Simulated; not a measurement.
# In3Te4P3Pt2: the cost of one run

Program: an electronic-structure code. Level of theory: DFT PBE+D3(BJ), scalar-relativistic, plane waves, PAW. These are calculated values, not measurements.

6 further runs of the same task are left out: 6 set aside as unsound or not needed.

### Step 1. The system as given

Symmetry: Fm-3m, No. 225, cubic system. The conventional cell has a = 5.469 Å, b = 5.469 Å, c = 5.469 Å, α = 90.00°, β = 90.00°, γ = 90.00°. In (site symmetry m-3m) is surrounded by 6 P at 2.73 Å. P (site symmetry m-3m) has 6 In at 2.73 Å as nearest neighbours.

Structure file:

```
CELL_PARAMETERS angstrom
0.00000 2.73429 2.73429
2.73429 0.00000 2.73429
2.73429 2.73429 0.00000
ATOMIC_POSITIONS crystal
In 0.00000 0.00000 0.00000
P 0.50000 0.50000 0.50000
```

This cell was relaxed beforehand with the same method: volume 20.44 Å³/atom, gap on the mesh none (metal).

### Step 2. Building the stack

6 atoms of Te2Pt (001) lie on 6 atoms of InP (111), with vacuum above and below. The planes that meet are In and Te. The film is shifted by (0.5, 0.5) of the plane's vectors.

The stack as built. Its planes from the bottom up:

| plane | atoms per cell | height over the lowest (Å) |
| --- | --- | --- |
| 1 | P | 0.00 |
| 2 | In | 1.58 |
| 3 | P | 3.16 |
| 4 | In | 4.74 |
| 5 | P | 6.31 |
| 6 | In | 7.89 |
| 7 | Te | 10.02 |
| 8 | Pt | 11.49 |
| 9 | Te | 12.96 |
| 10 | Te | 15.41 |
| 11 | Pt | 16.88 |
| 12 | Te | 18.35 |

### Step 3. Relaxing the stack

input.yaml reads:

```yaml
crystal:
  lattice:
    - [3.8668725603, 0.0, 0.0]
    - [-1.9334362801, 3.3488098704, 0.0]
    - [0.0, 0.0, 33.3455159557]
  atoms:
    - { symbol: P, position: [0.3333333333, 0.6666666667, 0.2249177973] }
    - { symbol: In, position: [0.6666666667, 0.3333333333, 0.2722598182] }
    - { symbol: P, position: [0.0, 0.0, 0.3196018391] }
    - { symbol: In, position: [0.3333333333, 0.6666666667, 0.3669438599] }
    - { symbol: P, position: [0.6666666667, 0.3333333333, 0.4142858808] }
    - { symbol: In, position: [0.0, 0.0, 0.4616279017] }
    - { symbol: Te, position: [0.5, 0.5, 0.5255045561] }
    - { symbol: Pt, position: [0.8333333333, 0.1666666667, 0.5694859462] }
    - { symbol: Te, position: [0.1666666667, 0.8333333333, 0.6134673362] }
    - { symbol: Te, position: [0.5, 0.5, 0.6871194226] }
    - { symbol: Pt, position: [0.8333333333, 0.1666666667, 0.7311008126] }
    - { symbol: Te, position: [0.1666666667, 0.8333333333, 0.7750822027] }
basis:
  ecutwfc: 420
kpoints:
  mp_grid: { grid: [9, 9, 1] }
hamiltonian:
  xc: pbe
  dispersion: d3bj
scf:
  occupations: { method: gaussian, width: 0.1 }
output:
  forces: true
  eigenvalues: true
  populations: true
  write_density: true
  write_potential: true
  elf: true
  volumetric_format: npy
relax:
  adjacent_minimum: "off"
  f_tol: 0.03
  max_steps: 70
efield:
  axis: 3
  dipole_correction: true
  ramp_width: 0.04
```

Started as:

```
$ dft run input.yaml --threads 4 --pin off --max-ram 10240MiB --backend cpu --events-out ev --progress --plain --runs-dir out
```

**Question.** How long does this run take on 4 threads of Intel Xeon Platinum 8488C (Sapphire Rapids), shared host, and how much memory does it need?

About 6.2 min, with a peak of 1.6 GiB.
